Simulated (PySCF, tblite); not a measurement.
# 2-bromo-1,1,1-trifluoroethane (C₂H₂BrF₃): isotopologues and vibrational averages

Aim: rotational constants, zero-point energies and shieldings of isotopologues of 2-bromo-1,1,1-trifluoroethane (C₂H₂BrF₃) (`FC(F)(F)CBr`).

Computed with tblite 0.8.0 (tight binding) and PySCF 2.14.0 (DFT, with response routines of our own); each step states its level. Atoms count from 0 throughout.

## Step 1: The molecule as given

8 atoms, charge 0, multiplicity 1; geometry from: force field or distance geometry start.

Bonds of the start (Å): C1–C4 1.53, C1–F2 1.29, C1–F3 1.40, C4–Br5 1.94, C4–H6 1.12, C4–H7 1.11, F0–C1 1.38.

## Step 2: GFN2-xTB relaxation, lowest of a short conformer search

Job settings and geometry (Å):

```
{"job": {"xc": "GFN2-xTB", "basis": "xTB", "kind": "relax"}, "charge": 0, "multiplicity": 1}
F     -1.606600    -0.877200     0.305500
C     -0.754500     0.168700     0.018300
F     -1.147100     0.883700    -0.976000
F     -0.676900     1.019200     1.129700
C      0.663000    -0.391200    -0.087100
Br     1.821500     1.110900    -0.472100
H      0.775100    -1.116300    -0.928000
H      0.961700    -0.760200     0.911600
```

The run is started by

```sh
$ OMP_NUM_THREADS=1 python ens_run.py task.json out
```

This one command runs the whole study; its stages follow in the order run.

Standard output:

```text
step      E/eV     max force
  0    -641.44627    2.878
  1    -641.59311    0.971
  2    -641.64642    0.629
  3    -641.66944    0.563
  4    -641.68615    0.289
  5    -641.69338    0.270
  6    -641.70133    0.254
  7    -641.70576    0.202
  8    -641.70961    0.189
  9    -641.71299    0.179
 10    -641.71591    0.135
 11    -641.71763    0.109
 12    -641.71843    0.076
 13    -641.71886    0.059
 14    -641.71917    0.051
 15    -641.71937    0.037
 16    -641.71949    0.033
 17    -641.71958    0.030
 18    -641.71966    0.034
 19    -641.71971    0.022
 20    -641.71975    0.020
 21    -641.71978    0.021
 22    -641.71983    0.035
 23    -641.71989    0.039
 24    -641.71993    0.023
 25    -641.71996    0.012
 26    -641.71997    0.015
 27    -641.71999    0.021
 28    -641.72002    0.028
 29    -641.72005    0.024
 30    -641.72008    0.016
 31    -641.72010    0.016
 32    -641.72014    0.027
 33    -641.72020    0.046
 34    -641.72030    0.056
 35    -641.72041    0.043
 36    -641.72049    0.018
 37    -641.72052    0.013
 38    -641.72053    0.013
 39    -641.72054    0.008
 40    -641.72054    0.003
```

Gain 0.274 eV; displacement 0.10 Å root mean square.

## Step 3: Tight optimisation and Hessian

Job settings and geometry (Å):

```
{"job": {"xc": "B3LYP", "basis": "pcSseg-1", "grid": 2, "temperatures": [300, 400], "kind": "geom"}, "charge": 0, "multiplicity": 1}
F     -1.568183    -0.826262     0.343779
C     -0.718025     0.182518     0.086662
F     -1.170619     0.798821    -1.006286
F     -0.822014     1.041283     1.101997
C      0.689431    -0.355130    -0.084237
Br     1.914322     1.093294    -0.453744
H      0.709865    -1.050167    -0.923493
H      1.001452    -0.846707     0.837062
```

Standard output:

```text
step   0  E = -80296.4801566 eV  max force = 0.54879
step   1  E = -80296.4986691 eV  max force = 0.17197
step   2  E = -80296.5027416 eV  max force = 0.02119
step   3  E = -80296.5027790 eV  max force = 0.01163
step   4  E = -80296.5027932 eV  max force = 0.00244
step   5  E = -80296.5027948 eV  max force = 0.00267
step   6  E = -80296.5027951 eV  max force = 0.00153
step   7  E = -80296.5027951 eV  max force = 0.00153
step   8  E = -80296.5027951 eV  max force = 0.00154
harmonic wavenumbers (cm-1): 86.0 153.3 306.0 349.4 514.9 525.1 624.5 710.7 841.5 875.7 1085.5 1134.6 1253.8 1287.7 1320.8 1457.6 3109.2 3179.0
```

It took 8.8 min on 1 thread of Arm Neoverse V1, shared host; peak memory 0.69 GiB.

## Step 4: Displacements along the modes, parent

Job settings and geometry (Å):

```
{"job": {"xc": "B3LYP", "basis": "pcSseg-1", "grid": 2, "temperatures": [300, 400], "kind": "vib", "mass_numbers": [19, 12, 19, 19, 12, 79, 1, 1]}, "charge": 0, "multiplicity": 1}
F     -1.549696    -0.858204     0.347721
C     -0.728929     0.187238     0.088021
F     -1.189475     0.797751    -1.015805
F     -0.834893     1.048123     1.113180
C      0.681077    -0.338037    -0.085180
Br     1.969140     1.075356    -0.457218
H      0.699948    -1.036247    -0.921216
H      0.989056    -0.838330     0.832237
```

Standard output:

```text
mode    cm-1    km/mol   phi_rrr   E(+)/cm-1  E(-)/cm-1
  1     86.05     2.21      -0.6      15.75      16.96
  2    153.35     1.04     -15.9      27.02      28.30
  3    306.03     0.39     -29.4      54.06      56.16
  4    349.44     1.16      -0.2      64.18      62.72
  5    514.89     3.93     -39.8      91.29      94.16
  6    525.14     1.34      -1.0      94.89      94.35
  7    624.50    25.98      13.7     112.90     111.94
  8    710.73    22.61     103.7     131.71     124.38
  9    841.54     9.34    -124.4     147.05     156.06
 10    875.68     5.05       1.5     157.99     159.50
 11   1085.55   120.13      -1.4     195.44     196.60
 12   1134.57   276.52    -295.3     194.22     215.38
 13   1253.82   115.72      -7.3     225.62     226.01
 14   1287.72   162.27      -2.4     231.76     232.24
 15   1320.83   119.02      72.2     240.53     235.46
 16   1457.59    25.67      97.7     266.16     259.06
 17   3109.20     4.25    1338.6     610.40     514.20
 18   3179.00     0.52      -4.0     575.05     575.27
```

Run time: 8.5 min. Hardware: 1 thread of Arm Neoverse V1, shared host; peak memory 0.78 GiB.

## Step 5: Displacements along the modes, 2H at atom 6

Job settings and geometry (Å):

```
{"job": {"xc": "B3LYP", "basis": "pcSseg-1", "grid": 2, "temperatures": [300, 400], "kind": "vib", "mass_numbers": [19, 12, 19, 19, 12, 79, 2, 1]}, "charge": 0, "multiplicity": 1}
F     -1.549696    -0.858204     0.347721
C     -0.728929     0.187238     0.088021
F     -1.189475     0.797751    -1.015805
F     -0.834893     1.048123     1.113180
C      0.681077    -0.338037    -0.085180
Br     1.969140     1.075356    -0.457218
H      0.699948    -1.036247    -0.921216
H      0.989056    -0.838330     0.832237
```

Standard output:

```text
mode    cm-1    km/mol   phi_rrr   E(+)/cm-1  E(-)/cm-1
  1     83.52     1.95      -1.0      15.27      16.34
  2    152.96     1.04     -15.9      26.94      28.23
  3    305.81     0.41     -29.2      54.00      56.14
  4    329.32     0.56       4.4      60.63      58.96
  5    509.43     3.94       1.3      91.90      91.56
  6    518.12     2.38      23.9      93.96      92.65
  7    614.01    25.73      10.0     110.93     110.13
  8    674.29    10.42      85.2     124.69     118.26
  9    787.79     5.09      -9.2     142.55     141.97
 10    806.89     6.94      84.3     148.17     142.48
 11    915.43    47.72     -37.4     163.54     166.67
 12   1123.59   242.79    -141.3     197.89     207.55
 13   1198.07   178.55     120.9     220.20     211.84
 14   1248.30    69.05       3.3     225.69     224.63
 15   1283.50   165.55       8.1     231.57     230.75
 16   1343.09   122.27     -71.9     239.50     244.77
 17   2310.19     2.80    1228.4     462.93     374.76
 18   3146.04     2.20   -1965.3     501.40     642.47
```

Wall time 8.5 min (1 thread of Arm Neoverse V1, shared host); peak memory 0.78 GiB.

## Step 6: Vibrational averages by isotopologue

Job settings and geometry (Å):

```
{"job": {"xc": "B3LYP", "basis": "pcSseg-1", "grid": 2, "temperatures": [300, 400], "kind": "iso"}, "charge": 0, "multiplicity": 1}
F     -1.549696    -0.858204     0.347721
C     -0.728929     0.187238     0.088021
F     -1.189475     0.797751    -1.015805
F     -0.834893     1.048123     1.113180
C      0.681077    -0.338037    -0.085180
Br     1.969140     1.075356    -0.457218
H      0.699948    -1.036247    -0.921216
H      0.989056    -0.838330     0.832237
```

Standard output:

```text
parent
  Be/MHz 5268.412 1132.454 1124.861
  B0/MHz 5234.949 1125.826 1118.312
  ZPE/cm-1 9407.8
  <sigma>(0 K)/ppm 234.415 41.008 239.484 239.508 133.324 2196.924 27.419 27.420
2H at atom 6
  Be/MHz 5094.359 1131.304 1117.624
  B0/MHz 5061.957 1124.706 1111.135
  ZPE/cm-1 8675.2
  <sigma>(0 K)/ppm 234.498 41.015 239.589 239.678 133.628 2201.042 27.553 27.433
```

Rotational constants (MHz) at equilibrium and in the ground state:

| isotopologue | Be | B0 | zero-point change (cm⁻¹) |
| --- | --- | --- | --- |
| parent | 5268.4, 1132.5, 1124.9 | 5234.9, 1125.8, 1118.3 | 0.0 |
| 2H at atom 6 | 5094.4, 1131.3, 1117.6 | 5062.0, 1124.7, 1111.1 | -732.6 |

Shieldings of the first species (ppm): at equilibrium, the vibrational parts at 0 K, and the averages:

| atom | equilibrium | anharmonic | harmonic | 0 K | 300 K | 400 K |
| --- | --- | --- | --- | --- | --- | --- |
| F0 | 244.27 | -2.53 | -7.32 | 234.42 | 232.34 | 231.05 |
| C1 | 43.35 | -1.43 | -0.91 | 41.01 | 40.74 | 40.51 |
| F2 | 249.76 | -2.81 | -7.47 | 239.48 | 237.51 | 236.24 |
| F3 | 249.73 | -2.78 | -7.44 | 239.51 | 237.72 | 236.51 |
| C4 | 136.73 | -1.41 | -2.00 | 133.32 | 132.71 | 132.37 |
| Br5 | 2254.23 | -16.25 | -41.05 | 2196.92 | 2184.61 | 2176.89 |
| H6 | 28.04 | -0.13 | -0.50 | 27.42 | 27.38 | 27.36 |
| H7 | 28.04 | -0.12 | -0.50 | 27.42 | 27.38 | 27.36 |

Isotope effects on the shieldings at 0 K (ppb; positive means more shielded):

| atom | 2H at atom 6 |
| --- | --- |
| F0 | 83 |
| C1 | 7 |
| F2 | 104 |
| F3 | 170 |
| C4 | 305 |
| Br5 | 4119 |
| H6 | 134 |
| H7 | 14 |

## Step 7: Outcome

| quantity | value |
| --- | --- |
| point group | Cs |
| B0 of the first species | 5234.9, 1125.8, 1118.3 MHz |
| zero-point energy | 9408 cm⁻¹ |
| zero-point change of σ(Br5) | -57.31 ppm |

In words: Zero-point motion changes the shielding of Br5 most, by -57.31 ppm. The largest secondary isotope effect is 4119 ppb on Br5, 2 bonds from the change (2H at atom 6). The job flags a low mode; perturbation theory is less sure for low modes. Spin-orbit coupling is left out, which matters at and beside the heavy atoms.
